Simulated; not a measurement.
# MnO: the cost of one run

Computed with an electronic-structure code (DFT PBE, scalar-relativistic, plane waves, PAW, unless a step's input says otherwise).

**1. Starting point**

It takes space group F-43m (No. 216, cubic). Conventional cell: a = 8.301 Å, b = 8.301 Å, c = 8.301 Å, α = 90.00°, β = 90.00°, γ = 90.00°. Mn (site symmetry -43m) is surrounded by 4 O at 1.96 Å. Mn (site symmetry 3m) is surrounded by 4 O at 1.89 to 1.96 Å. O (site symmetry 3m) is surrounded by 4 Mn at 1.89 to 1.96 Å. O (site symmetry -43m) is surrounded by 4 Mn at 1.96 Å.

As a file:

```
Mn O
1.0
     0.00000    4.15029    4.15029
     4.15029    0.00000    4.15029
     4.15029    4.15029    0.00000
Mn O
5 5
Direct
  0.75000 0.75000 0.75000
  0.11402 0.65795 0.11402
  0.11402 0.11402 0.11402
  0.65795 0.11402 0.11402
  0.11402 0.11402 0.65795
  0.88598 0.88598 0.34205
  0.88598 0.88598 0.88598
  0.34205 0.88598 0.88598
  0.88598 0.34205 0.88598
  0.25000 0.25000 0.25000
```

Recipe of the guess: 4-connected net, two elements alternating (F-43m, No. 216). The dimensions are guesses.

**2. The guess as it stands, on a coarse mesh**

Contents of input.yaml:

```yaml
crystal:
  lattice:
    - [0.0, 4.15029015, 4.15029015]
    - [4.15029015, 0.0, 4.15029015]
    - [4.15029015, 4.15029015, 0.0]
  atoms:
    - { symbol: Mn, position: [0.75, 0.75, 0.75], spin: -4.0 }
    - { symbol: Mn, position: [0.11401671, 0.65794986, 0.11401671], spin: 4.0 }
    - { symbol: Mn, position: [0.11401671, 0.11401671, 0.11401671], spin: -4.0 }
    - { symbol: Mn, position: [0.65794986, 0.11401671, 0.11401671], spin: -4.0 }
    - { symbol: Mn, position: [0.11401671, 0.11401671, 0.65794986], spin: 4.0 }
    - { symbol: O, position: [0.88598329, 0.88598329, 0.34205014] }
    - { symbol: O, position: [0.88598329, 0.88598329, 0.88598329] }
    - { symbol: O, position: [0.34205014, 0.88598329, 0.88598329] }
    - { symbol: O, position: [0.88598329, 0.34205014, 0.88598329] }
    - { symbol: O, position: [0.25, 0.25, 0.25] }
basis:
  ecutwfc: 420
kpoints:
  mp_grid: { grid: [4, 4, 4] }
hamiltonian:
  xc: pbe
scf:
  occupations: { method: gaussian, width: 0.1 }
  lower_state_search: "off"
output:
  forces: true
  stress: true
  eigenvalues: true
  populations: true
magnetization:
  spin_polarized: true
```

Launch:

```bash
$ dft run input.yaml --threads 1 --pin off --max-ram 2560MiB --backend cpu --events-out ev --progress --plain --runs-dir out
```

What time and memory should one allow on 1 thread of Arm Neoverse V1, shared host?

About 86 s, with a peak of 0.56 GiB.
